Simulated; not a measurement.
# PtCl4: a trial structure relaxed, part 2 of 3

Where does this trial cell of PtCl4 go when cell and atoms are let free?

DFT PBE, scalar-relativistic, plane waves, PAW.

## (4) Full relaxation

The input, input.yaml:

```yaml
crystal:
  lattice:
    - [4.23358805, 0.0, 0.0]
    - [0.0, 4.23358805, 0.0]
    - [0.0, 0.0, 5.98719764]
  atoms:
    - { symbol: Pt, position: [0.0, 0.0, 0.0] }
    - { symbol: Cl, position: [0.5, 0.0, 0.25] }
    - { symbol: Cl, position: [0.0, 0.5, 0.75] }
    - { symbol: Cl, position: [0.5, 0.0, 0.75] }
    - { symbol: Cl, position: [0.0, 0.5, 0.25] }
basis:
  ecutwfc: 420
kpoints:
  mp_grid: { grid: [10, 10, 6] }
hamiltonian:
  xc: pbe
scf:
  occupations: { method: gaussian, width: 0.1 }
output:
  forces: true
  stress: true
  eigenvalues: true
relax:
  adjacent_minimum: "off"
  f_tol: 0.01
  max_steps: 80
  cell: { stress_tol: 0.05 }
```

Run with:

```
$ dft run input.yaml --threads 1 --pin off --max-ram 2048MiB --backend cpu --events-out ev --progress --plain --runs-dir out
```

Standard output:

```text
Warning: RAYON_NUM_THREADS=1 ignored (pool sized by the plan → 1); use --threads N
Engine: dft, x86_64-unknown-linux-gnu
Pseudopotentials: kind: paw
Pseudopotential: Pt, paw, valence charge 18, recommended cutoff 420 eV (normal), Pt.paw
Pseudopotential: Cl, paw, valence charge 7, recommended cutoff 420 eV (normal), Cl.paw
Functional definition: PBE
  parameter kappa = 0.804
  parameter beta = 0.06672455060314922
  exchange = pbe_x(kappa = kappa, mu = beta*pi^2/3)
  correlation = pbe_c(beta = beta)
Crystal: 5 atoms, lattice volume = 107.310 Å³
Basis set: ecut = 420 eV, 2101 PW (Γ), exchange–correlation on 60×60×90 points (8 copies of the dense FFT grid, shifted against one another)
Bands: 28, of which v1, the nominal top of the filled ones, is band 23 counted from 1 (22 counted from 0)
Symmetry: 16 space group operations
Space group: P4/mmm (ITA 123), of the structure as read, at distance tolerance 4.8e-5 Å
k-points: 84 of 600
Non-local potential: Pt, projectors of the file, l = 0: 3, l = 1: 2, l = 2: 2, l = 3: 1
Non-local potential: Cl, projectors of the file, l = 0: 2, l = 1: 2, l = 2: 2
PAW form: soft (Blöchl's): semilocal exchange-correlation on the pseudo side does not see the compensation charge
PAW one-centre angular grid: Pt, 590 points (default); XC on 64 Gauss nodes
PAW one-centre angular grid: Cl, 110 points (default); XC on 64 Gauss nodes
Initial density: superposition of atomic densities (neutral atoms: chi_scale 0, normalization atom), corrected by the library's trained network
Initial wavefunctions: pseudopotential atomic-orbital guess
Functional: x = pbe(κ = 0.804, μ = 0.2195149727645171), c = pbe(β = 0.06672455060314922)
SCF iter   1: F=—  HF=-16839.765420 eV  |F-HF|=—  |Δ(HF+E_count)|=         —  Δρ=4.46e-3  dr2=5.35e-2  ethr=1.77e-3  ⟨swp⟩=7.0  Hψ=10691  notcnv=0
preconditioner: auto → LDOS  [metal: Δε(μ)=0.003 eV  Ē_g=9.597 eV  σ=0.100 eV  W_gap=0.02  n_scr=28 (ndim 8)  ℏωp=22.1 eV  f_vac=0.079  D(μ)=5.73/eV (n_scr^D=48)  β→1.0]
SCF iter   2: F=—  HF=-16839.763924 eV  |F-HF|=—  |Δ(HF+E_count)|=   1.50e-3  Δρ=4.38e-3  dr2=2.86e-2  ethr=1.16e-4  ⟨swp⟩=2.0  Hψ=4670  notcnv=0  defer=3
SCF iter   3: F=—  HF=-16839.756258 eV  |F-HF|=—  |Δ(HF+E_count)|=   7.67e-3  Δρ=1.28e-3  dr2=3.50e-3  ethr=6.22e-5  ⟨swp⟩=2.0  Hψ=3569  notcnv=0  defer=3
SCF iter   4: F=—  HF=-16839.756090 eV  |F-HF|=—  |Δ(HF+E_count)|=   1.68e-4  Δρ=5.18e-4  dr2=4.51e-4  ethr=7.61e-6  ⟨swp⟩=1.0  Hψ=2349  notcnv=0  defer=3
SCF iter   5: F=—  HF=-16839.756062 eV  |F-HF|=—  |Δ(HF+E_count)|=   2.86e-5  Δρ=1.20e-4  dr2=1.84e-5  ethr=9.80e-7  ⟨swp⟩=1.0  Hψ=2349  notcnv=0  defer=3
SCF iter   6: F=—  HF=-16839.756084 eV  |F-HF|=—  |Δ(HF+E_count)|=   2.21e-5  Δρ=1.91e-5  dr2=1.48e-7  ethr=3.99e-8  ⟨swp⟩=2.5  Hψ=3645  notcnv=0  defer=3
SCF iter   7: F=-16839.756084 eV  HF=-16839.756084 eV  |F-HF|=4.07e-9  |Δ(HF+E_count)|=   3.59e-7  Δρ=3.08e-6  dr2=8.92e-9  ethr=2.17e-10  ⟨swp⟩=5.9  Hψ=9628  notcnv=0
SCF 1 converged in 7 iterations: F = -16839.756084 eV  dr2 = 8.92e-9
relax step   1: F+E_penalty+E_count = -16839.75608431 eV  Δ(F+E_penalty+E_count) = +0.000e0 eV  max|allowed force component| = 3.390e-1 eV/Å  Δτ_max = 0.0000 Å  P = +2.398 GPa  Ω = 107.310 Å³  (7 SCF iters, dr2 threshold 1.00e-7 eV, accepted)
Crystal: 5 atoms, lattice volume = 120.408 Å³
Basis set: ecut = 420 eV, 2397 PW (Γ), exchange–correlation on 60×60×90 points (8 copies of the dense FFT grid, shifted against one another)
Initial density: handed on by an earlier stage of this run
Initial wavefunctions: those handed on with the density
iter 1 solved again at ethr=9.58e-4 eV; its pass at ethr=3.10e-3 eV (dr2=4.41e-1 eV) is discarded
SCF iter   1: F=—  HF=-16839.798092 eV  |F-HF|=—  |Δ(HF+E_count)|=         —  Δρ=1.39e-2  dr2=4.36e-1  ethr=9.58e-4  ⟨swp⟩=1.0  Hψ=13541  notcnv=0
preconditioner: auto → LDOS  [metal: Δε(μ)=0.001 eV  Ē_g=9.406 eV  σ=0.100 eV  W_gap=0.01  n_scr=28 (ndim 8)  ℏωp=20.9 eV  f_vac=0.149  D(μ)=7.48/eV (n_scr^D=82)  β→1.0]
SCF iter   2: F=—  HF=-16839.742060 eV  |F-HF|=—  |Δ(HF+E_count)|=   5.60e-2  Δρ=8.68e-3  dr2=9.44e-2  ethr=9.47e-4  ⟨swp⟩=2.2  Hψ=3994  notcnv=0
SCF iter   3: F=—  HF=-16839.734835 eV  |F-HF|=—  |Δ(HF+E_count)|=   7.23e-3  Δρ=4.98e-3  dr2=6.59e-2  ethr=2.05e-4  ⟨swp⟩=2.0  Hψ=4137  notcnv=0  defer=4
SCF iter   4: F=—  HF=-16839.729802 eV  |F-HF|=—  |Δ(HF+E_count)|=   5.03e-3  Δρ=2.96e-3  dr2=2.25e-2  ethr=1.43e-4  ⟨swp⟩=1.0  Hψ=2436  notcnv=0  defer=4
SCF iter   5: F=—  HF=-16839.728388 eV  |F-HF|=—  |Δ(HF+E_count)|=   1.41e-3  Δρ=1.29e-3  dr2=2.62e-3  ethr=4.89e-5  ⟨swp⟩=1.0  Hψ=2516  notcnv=0  defer=4
SCF iter   6: F=—  HF=-16839.728396 eV  |F-HF|=—  |Δ(HF+E_count)|=   7.99e-6  Δρ=3.08e-4  dr2=1.89e-4  ethr=5.70e-6  ⟨swp⟩=1.0  Hψ=2556  notcnv=0  defer=4
SCF iter   7: F=—  HF=-16839.728414 eV  |F-HF|=—  |Δ(HF+E_count)|=   1.83e-5  Δρ=5.80e-5  dr2=3.36e-6  ethr=4.11e-7  ⟨swp⟩=2.1  Hψ=2974  notcnv=0  defer=4
SCF iter   8: F=-16839.728416 eV  HF=-16839.728416 eV  |F-HF|=8.46e-8  |Δ(HF+E_count)|=   1.98e-6  Δρ=1.10e-5  dr2=1.67e-7  ethr=1.09e-9  ⟨swp⟩=7.1  Hψ=10974  notcnv=0
SCF 2 converged in 8 iterations: F = -16839.728416 eV  dr2 = 1.67e-7
relax step   2: F+E_penalty+E_count = -16839.72841602 eV  Δ(F+E_penalty+E_count) = +2.767e-2 eV  max|allowed force component| = 5.781e-1 eV/Å  Δτ_max = 0.1651 Å  P = +0.188 GPa  Ω = 120.408 Å³  energy of the carried Pulay correction = -9.926e-4 eV  (8 SCF iters, dr2 threshold 5.00e-7 eV, rejected (line search))
Crystal: 5 atoms, lattice volume = 112.876 Å³
Basis set: ecut = 420 eV, 2181 PW (Γ), exchange–correlation on 60×60×90 points (8 copies of the dense FFT grid, shifted against one another)
iter 1 solved again at ethr=3.05e-4 eV; its pass at ethr=3.10e-3 eV (dr2=1.40e-1 eV) is discarded
SCF iter   1: F=—  HF=-16839.873808 eV  |F-HF|=—  |Δ(HF+E_count)|=         —  Δρ=8.87e-3  dr2=1.39e-1  ethr=3.05e-4  ⟨swp⟩=1.0  Hψ=12033  notcnv=0
preconditioner: auto → LDOS  [metal: Δε(μ)=0.008 eV  Ē_g=9.480 eV  σ=0.100 eV  W_gap=0.05  n_scr=28 (ndim 8)  ℏωp=21.5 eV  f_vac=0.091  D(μ)=6.70/eV (n_scr^D=66)  β→1.0]
SCF iter   2: F=—  HF=-16839.859549 eV  |F-HF|=—  |Δ(HF+E_count)|=   1.43e-2  Δρ=5.92e-3  dr2=4.36e-2  ethr=3.01e-4  ⟨swp⟩=2.0  Hψ=4022  notcnv=0
SCF iter   3: F=—  HF=-16839.850844 eV  |F-HF|=—  |Δ(HF+E_count)|=   8.70e-3  Δρ=2.12e-3  dr2=1.34e-2  ethr=9.47e-5  ⟨swp⟩=2.0  Hψ=4009  notcnv=0
SCF iter   4: F=—  HF=-16839.849695 eV  |F-HF|=—  |Δ(HF+E_count)|=   1.15e-3  Δρ=1.20e-3  dr2=3.87e-3  ethr=2.92e-5  ⟨swp⟩=1.0  Hψ=2352  notcnv=0
SCF iter   5: F=—  HF=-16839.849400 eV  |F-HF|=—  |Δ(HF+E_count)|=   2.94e-4  Δρ=4.56e-4  dr2=3.74e-4  ethr=8.40e-6  ⟨swp⟩=1.0  Hψ=2352  notcnv=0
SCF iter   6: F=—  HF=-16839.849386 eV  |F-HF|=—  |Δ(HF+E_count)|=   1.39e-5  Δρ=8.67e-5  dr2=1.30e-5  ethr=8.12e-7  ⟨swp⟩=1.3  Hψ=2421  notcnv=0
SCF iter   7: F=—  HF=-16839.849401 eV  |F-HF|=—  |Δ(HF+E_count)|=   1.50e-5  Δρ=1.58e-5  dr2=2.17e-7  ethr=2.82e-8  ⟨swp⟩=2.2  Hψ=3353  notcnv=0
SCF iter   8: F=—  HF=-16839.849397 eV  |F-HF|=—  |Δ(HF+E_count)|=   4.47e-6  Δρ=2.93e-6  dr2=1.10e-8  ethr=4.72e-10  ⟨swp⟩=2.0  Hψ=3817  notcnv=0
SCF iter   9: F=—  HF=-16839.849397 eV  |F-HF|=—  |Δ(HF+E_count)|=   1.46e-9  Δρ=5.88e-7  dr2=3.65e-10  ethr=2.40e-11  ⟨swp⟩=2.7  Hψ=4221  notcnv=0
SCF iter  10: F=-16839.849397 eV  HF=-16839.849397 eV  |F-HF|=7.28e-12  |Δ(HF+E_count)|=  1.16e-10  Δρ=1.07e-7  dr2=8.54e-12  ethr=1.00e-12  ⟨swp⟩=4.2  Hψ=8482  notcnv=0
SCF 3 converged in 10 iterations: F = -16839.849397 eV  dr2 = 8.54e-12
relax step   3: F+E_penalty+E_count = -16839.84939698 eV  Δ(F+E_penalty+E_count) = -9.331e-2 eV  max|allowed force component| = 9.198e-2 eV/Å  Δτ_max = 0.0551 Å  P = +0.467 GPa  Ω = 112.876 Å³  energy of the carried Pulay correction = -4.362e-4 eV  (10 SCF iters, accepted)
[... from here on, the SCF cycles and remarks between the steps are left out ...]
relax step   4: F+E_penalty+E_count = -16839.86611014 eV  Δ(F+E_penalty+E_count) = -1.671e-2 eV  max|allowed force component| = 1.493e-2 eV/Å  Δτ_max = 0.0290 Å  P = +0.151 GPa  Ω = 115.141 Å³  energy of the carried Pulay correction = -6.075e-4 eV  (7 SCF iters, dr2 threshold 5.00e-7 eV, accepted)
relax step   5: F+E_penalty+E_count = -16839.88026191 eV  Δ(F+E_penalty+E_count) = -1.415e-2 eV  max|allowed force component| = 4.375e-2 eV/Å  Δτ_max = 0.0368 Å  P = -0.213 GPa  Ω = 118.511 Å³  energy of the carried Pulay correction = -8.559e-4 eV  (7 SCF iters, dr2 threshold 5.00e-7 eV, accepted)
relax step   6: F+E_penalty+E_count = -16839.88358004 eV  Δ(F+E_penalty+E_count) = -3.318e-3 eV  max|allowed force component| = 1.400e-2 eV/Å  Δτ_max = 0.0230 Å  P = -0.035 GPa  Ω = 119.931 Å³  energy of the carried Pulay correction = -9.585e-4 eV  (7 SCF iters, dr2 threshold 2.28e-7 eV, accepted)
relax step   7: F+E_penalty+E_count = -16839.88404892 eV  Δ(F+E_penalty+E_count) = -4.689e-4 eV  max|allowed force component| = 9.141e-4 eV/Å  Δτ_max = 0.0104 Å  P = +0.011 GPa  Ω = 120.662 Å³  energy of the carried Pulay correction = -1.011e-3 eV  (8 SCF iters, dr2 threshold 1.23e-8 eV, accepted)
relax step   8: F+E_penalty+E_count = -16839.88410793 eV  Δ(F+E_penalty+E_count) = -5.901e-5 eV  max|allowed force component| = 2.678e-3 eV/Å  Δτ_max = 0.0056 Å  P = +0.018 GPa  Ω = 121.111 Å³  energy of the carried Pulay correction = -1.043e-3 eV  (7 SCF iters, dr2 threshold 7.30e-9 eV, accepted)
relax step   9: F+E_penalty+E_count = -16839.88690229 eV  Δ(F+E_penalty+E_count) = -2.794e-3 eV  max|allowed force component| = 2.291e-3 eV/Å  Δτ_max = 0.0000 Å  P = +0.060 GPa  Ω = 121.111 Å³  stress off target by 1.31e-1 GPa  SCF on the basis re-selected at this cell (its energy is not comparable with the rows above)  (8 SCF iters)
relax step  10: F+E_penalty+E_count = -16839.88753430 eV  Δ(F+E_penalty+E_count) = -6.320e-4 eV  max|allowed force component| = 1.001e-3 eV/Å  Δτ_max = 0.0137 Å  P = +0.042 GPa  Ω = 122.351 Å³  energy of the carried Pulay correction = -8.686e-5 eV  (8 SCF iters, dr2 threshold 4.29e-8 eV, accepted)
relax step  11: F+E_penalty+E_count = -16839.88771587 eV  Δ(F+E_penalty+E_count) = -1.816e-4 eV  max|allowed force component| = 6.825e-3 eV/Å  Δτ_max = 0.0148 Å  P = +0.016 GPa  Ω = 123.721 Å³  energy of the carried Pulay correction = -1.948e-4 eV  (8 SCF iters, dr2 threshold 1.10e-8 eV, accepted)
relax step  12: F+E_penalty+E_count = -16839.88773067 eV  Δ(F+E_penalty+E_count) = -1.480e-5 eV  max|allowed force component| = 1.398e-3 eV/Å  Δτ_max = 0.0012 Å  P = +0.002 GPa  Ω = 123.882 Å³  energy of the carried Pulay correction = -2.080e-4 eV  (5 SCF iters, dr2 threshold 9.66e-9 eV, accepted)
relax step  13: F+E_penalty+E_count = -16839.88771701 eV  Δ(F+E_penalty+E_count) = +1.367e-5 eV  max|allowed force component| = 9.092e-5 eV/Å  Δτ_max = 0.0028 Å  P = +0.001 GPa  Ω = 124.138 Å³  energy of the carried Pulay correction = -2.299e-4 eV  (9 SCF iters, accepted)
Basis set: ecut = 420 eV, 2415 PW (Γ), exchange–correlation on 60×60×96 points (8 copies of the dense FFT grid, shifted against one another)
iter 1 solved again at ethr=1.46e-7 eV; its pass at ethr=3.10e-3 eV (dr2=6.73e-5 eV) is discarded
SCF iter   1: F=—  HF=-16839.887899 eV  |F-HF|=—  |Δ(HF+E_count)|=         —  Δρ=4.48e-5  dr2=2.25e-7  ethr=1.46e-7  ⟨swp⟩=3.5  Hψ=16994  notcnv=0
preconditioner: auto → LDOS  [metal: Δε(μ)=0.009 eV  Ē_g=9.446 eV  σ=0.100 eV  W_gap=0.05  n_scr=28 (ndim 8)  ℏωp=20.5 eV  f_vac=0.168  D(μ)=7.98/eV (n_scr^D=74)  β→1.0]
SCF iter   2: F=—  HF=-16839.887918 eV  |F-HF|=—  |Δ(HF+E_count)|=   1.91e-5  Δρ=1.04e-5  dr2=4.69e-8  ethr=4.89e-10  ⟨swp⟩=2.3  Hψ=4394  notcnv=0
SCF iter   3: F=—  HF=-16839.887918 eV  |F-HF|=—  |Δ(HF+E_count)|=   3.43e-8  Δρ=2.47e-6  dr2=8.04e-9  ethr=1.02e-10  ⟨swp⟩=2.1  Hψ=4081  notcnv=0
SCF iter   4: F=—  HF=-16839.887918 eV  |F-HF|=—  |Δ(HF+E_count)|=   3.15e-8  Δρ=1.21e-6  dr2=2.36e-9  ethr=1.75e-11  ⟨swp⟩=1.8  Hψ=2873  notcnv=0
SCF iter   5: F=—  HF=-16839.887918 eV  |F-HF|=—  |Δ(HF+E_count)|=   4.18e-9  Δρ=7.15e-7  dr2=1.24e-9  ethr=5.12e-12  ⟨swp⟩=1.7  Hψ=2574  notcnv=0
SCF iter   6: F=—  HF=-16839.887918 eV  |F-HF|=—  |Δ(HF+E_count)|=  2.51e-10  Δρ=2.22e-7  dr2=7.24e-11  ethr=2.71e-12  ⟨swp⟩=1.0  Hψ=2352  notcnv=0
SCF iter   7: F=-16839.887918 eV  HF=-16839.887918 eV  |F-HF|=3.64e-12  |Δ(HF+E_count)|=  1.49e-10  Δρ=7.34e-8  dr2=1.27e-11  ethr=1.00e-12  ⟨swp⟩=4.5  Hψ=8362  notcnv=0
SCF 14 converged in 7 iterations: F = -16839.887918 eV  dr2 = 1.27e-11
relax step  14: F+E_penalty+E_count = -16839.88791791 eV  Δ(F+E_penalty+E_count) = -2.009e-4 eV  max|allowed force component| = 1.429e-4 eV/Å  Δτ_max = 0.0000 Å  P = -0.002 GPa  Ω = 124.138 Å³  stress off target by 2.34e-3 GPa  SCF on the basis re-selected at this cell (its energy is not comparable with the rows above)  (7 SCF iters)
basis re-selected at this cell: Δ(F+E_penalty+E_count) = -2.009e-4 eV, ΔP = -0.003 GPa vs the last step (what re-selecting the basis moved, of the pressure what is left beyond the Pulay correction that the steps carried, after the strain that the cell walked since its last selection, with what the two solves' SCF thresholds leave and, on support functions, any second-order correction that the steps lacked; it is no measure of the basis error at this ecutwfc). The dense FFT grid was sized anew with the basis: this SCF ran on 30×30×48 points, the steps before it on 30×30×45, so part of this shift can come from that change (see relax.cell in the input reference). This SCF's stress stands 2.34e-3 GPa from its target on what of the cell is left free (relax.cell.stress_tol is 5.00e-2 GPa) and its largest allowed force component is 1.43e-4 eV/Å (relax.f_tol is 1.00e-2 eV/Å): within both
SCF converged after 7 iterations
Free energy (F): -16839.887918 eV
Harris-Foulkes:  -16839.887918 eV  (|F-HF|=3.64e-12)
Internal energy: -16839.847989 eV  (E = F + TS)
E sigma→0 (E₀):  -16839.867954 eV
Entropy (-TS):   -0.039929 eV (-7.986 meV/atom)
Fermi energy:    4.266377 eV
--- Per-component energies (eV) ---
  E_band       = -524.998345
  E_kinetic    = 1272.026237
  E_local      = -4856.726180  (includes V_loc(G=0)·N_el)
  E_nonlocal   = 315.782627
  E_hartree    = 1899.932434
  E_xc         = -684.362760
  E_vxc        = -783.016631  (∫ρ·V_xc dr)
  E_paw        = -12089.088041  (= ΣΔE_a)
  E_vpaw       = -272.929649  (= ΣTr[D̂ρ^β])
  E_aug_tail   = 0.000550  (compensation charges beyond the density's cutoff)
  E_ewald      = -2697.412856
  E_smearing   = -0.039929  (= −TS)
  E_closure    = 0.000000  (closes the sum)
  Σ components = -16839.887918   (vs F -16839.887918, Δ=0.00e0)
--- Forces (eV/Å), atoms counted from 1 ---
  atom   1  Pt     0.00000000     0.00000000     0.00000000
  atom   2  Cl     0.00000000     0.00000000    -0.00014288
  atom   3  Cl     0.00000000     0.00000000     0.00014288
  atom   4  Cl     0.00000000     0.00000000     0.00014288
  atom   5  Cl    -0.00000000     0.00000000    -0.00014288
  max |Σ_I F_I| component: 4.16e-17 eV/Å
--- Stress (GPa, compression-positive) ---
       -0.001815       0.000000       0.000000
        0.000000      -0.001815       0.000000
        0.000000       0.000000      -0.002336
  P = ⅓ Tr σ = -0.0020 GPa (-0.020 kbar)
--- Band table (eV; the first three rows and the last of 84) ---
  k-point 0: bands = ["-94.5093", "-48.7093", "-48.7093", "-48.6586", "-11.5674", "-10.7840", "-9.9657", "-9.3032", "-1.2651", "-1.2651", "-1.2604", "-0.3692", "-0.0792", "-0.0792", "1.5542", "1.8095", "2.4694", "2.9411", "2.9411", "3.2509", "3.2509", "3.5370", "4.3198", "4.9642", "4.9642", "7.2877", "10.3910", "10.9724"]
  k-point 1: bands = ["-94.5093", "-48.7093", "-48.7093", "-48.6586", "-11.5577", "-10.7976", "-9.9586", "-9.3128", "-1.2704", "-1.2704", "-1.1934", "-0.3365", "-0.0676", "-0.0676", "1.5542", "1.8088", "2.3170", "2.9270", "2.9270", "3.2585", "3.2585", "3.4280", "4.3785", "4.9520", "4.9520", "7.4087", "10.2999", "11.1027"]
  k-point 2: bands = ["-94.5093", "-48.7093", "-48.7093", "-48.6586", "-11.5372", "-10.8256", "-9.9437", "-9.3325", "-1.2807", "-1.2807", "-1.0458", "-0.2683", "-0.0445", "-0.0445", "1.5543", "1.7987", "2.0220", "2.8995", "2.8995", "3.2377", "3.2726", "3.2726", "4.4658", "4.9278", "4.9278", "7.6372", "10.1267", "11.4521"]
  k-point 83: bands = ["-94.5092", "-48.7103", "-48.7103", "-48.6584", "-10.5293", "-10.5293", "-10.1890", "-10.1890", "-2.5513", "-0.9009", "-0.8987", "0.1100", "0.3732", "0.8196", "0.8196", "0.8223", "0.8223", "1.6692", "2.6302", "3.4449", "3.8679", "3.8679", "4.1797", "4.4249", "5.1387", "8.4248", "12.0209", "12.5647"]
--- Relaxed structure (12 steps of the walk, 11 accepted, 2 SCFs on fresh bases) ---
  F+E_penalty+E_count = -16839.88791791 eV   max|allowed force component| = 1.429e-4 eV/Å   (the final SCF, on the basis selected at the relaxed cell)
  cell:  # Å, volume = 124.1380 Å³
    - [4.271825885023326, -2.975855399227553e-34, 0.0]
    - [-2.975855399227553e-34, 4.271825885023326, 0.0]
    - [0.0, 0.0, 6.8026446663541975]
  atoms:
    - { symbol: Pt, position: [-3.0231525459245065e-36, -8.535241482523818e-37, -5.794776054784813e-20] }
    - { symbol: Cl, position: [0.5, 8.818453789360974e-37, 0.21785555522146074] }
    - { symbol: Cl, position: [1.9316745281040343e-36, 0.5, 0.7821444447785392] }
    - { symbol: Cl, position: [0.5, -1.0728748564890087e-36, 0.7821444447785392] }
    - { symbol: Cl, position: [-5.672575910473715e-37, 0.5, 0.21785555522146074] }
```

Wall time 3.9 min (1 thread of Intel Xeon Platinum 8259CL at 2.50GHz (Skylake/Cascade Lake), shared host); peak memory 0.58 GiB.

Step by step:

| step | energy from step 1 (eV/cell) | largest force component (eV/Å) | pressure (GPa) | volume (Å³) |
| --- | --- | --- | --- | --- |
| 1 | 0.0000 | 0.3390 | 2.40 | 107.31 |
| 2 | 0.0277 | 0.5781 | 0.19 | 120.41 |
| 3 | -0.0933 | 0.0920 | 0.47 | 112.88 |
| 4 | -0.1100 | 0.0149 | 0.15 | 115.14 |
| 5 | -0.1242 | 0.0438 | -0.21 | 118.51 |
| 6 | -0.1275 | 0.0140 | -0.04 | 119.93 |
| 7 | -0.1280 | 0.0009 | 0.01 | 120.66 |
| 8 | -0.1280 | 0.0027 | 0.02 | 121.11 |
| 9 | -0.1308 | 0.0023 | 0.06 | 121.11 |
| 10 | -0.1315 | 0.0010 | 0.04 | 122.35 |
| 11 | -0.1316 | 0.0068 | 0.02 | 123.72 |
| 12 | -0.1316 | 0.0014 | 0.00 | 123.88 |
| 13 | -0.1316 | 0.0001 | 0.00 | 124.14 |
| 14 | -0.1318 | 0.0001 | 0.00 | 124.14 |

Step 1 is the start. Steps 9, 14 each repeat the geometry before them on a plane-wave basis chosen anew, so the energy can jump there without any move. Step 2 was tried and not accepted.

|  | before | after | change |
| --- | --- | --- | --- |
| a (Å) | 4.234 | 4.272 | +0.9 % |
| b (Å) | 4.234 | 4.272 | +0.9 % |
| c (Å) | 5.987 | 6.803 | +13.6 % |
| volume (Å³/atom) | 21.46 | 24.83 | +15.7 % |
| shortest distance (Å) | 2.593 | 2.600 | +0.3 % |
| space group (0.01 Å) | P4/mmm | P4/mmm | same |

The end holds layers, chains or molecules that no bond joins, and this functional has no dispersion term, so the space between them comes out too large.

Forces and stress were held to the start's 16 operations: a distortion of lower symmetry was not tested.

(Continued in part 3 of 3.)
